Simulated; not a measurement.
# Cu2Sb: the cost of one run

Computed with an electronic-structure code (DFT PBE, scalar-relativistic, plane waves, PAW, unless a step's input says otherwise).

## Step 1: The system as given

It takes space group P-3m1 (No. 164, trigonal). The conventional cell has a = 3.258 Å, b = 3.258 Å, c = 5.938 Å, α = 90.00°, β = 90.00°, γ = 120.00°. Cu (site symmetry 3m) has 3 Sb at 2.38 Å as nearest neighbours. Sb (site symmetry -3m) is surrounded by 6 Cu at 2.38 Å.

Coordinates:

```
CELL_PARAMETERS angstrom
3.25841 0.00000 0.00000
-1.62921 2.82187 0.00000
0.00000 0.00000 5.93822
ATOMIC_POSITIONS crystal
Cu 0.33333 0.66667 0.24651
Cu 0.66667 0.33333 0.75349
Sb 0.00000 0.00000 0.00000
```

Recipe of the guess: species swapped into a database cell of NbS2 (P-3m1, No. 164), with Sb on the Nb sites and Cu on the S sites. Its size is a rough estimate.

## Step 2: Probe: one point on a coarse mesh

Contents of input.yaml:

```yaml
crystal:
  lattice:
    - [3.25841372, 0.0, 0.0]
    - [-1.62920686, 2.82186906, 0.0]
    - [0.0, 0.0, 5.93821951]
  atoms:
    - { symbol: Cu, position: [0.33333333, 0.66666667, 0.24651241] }
    - { symbol: Cu, position: [0.66666667, 0.33333333, 0.75348759] }
    - { symbol: Sb, position: [0.0, 0.0, 0.0] }
basis:
  ecutwfc: 420
kpoints:
  mp_grid: { grid: [6, 6, 4] }
hamiltonian:
  xc: pbe
scf:
  occupations: { method: gaussian, width: 0.1 }
  lower_state_search: "off"
output:
  forces: true
  stress: true
  eigenvalues: true
```

Launch:

```console
$ dft run input.yaml --threads 1 --pin off --max-ram 2560MiB --backend cpu --events-out ev --progress --plain --runs-dir out
```

**Question.** How long does this run take on 1 thread of Arm Neoverse V2, shared host, and how much memory does it need?

About 2 s, with a peak of 0.34 GiB.
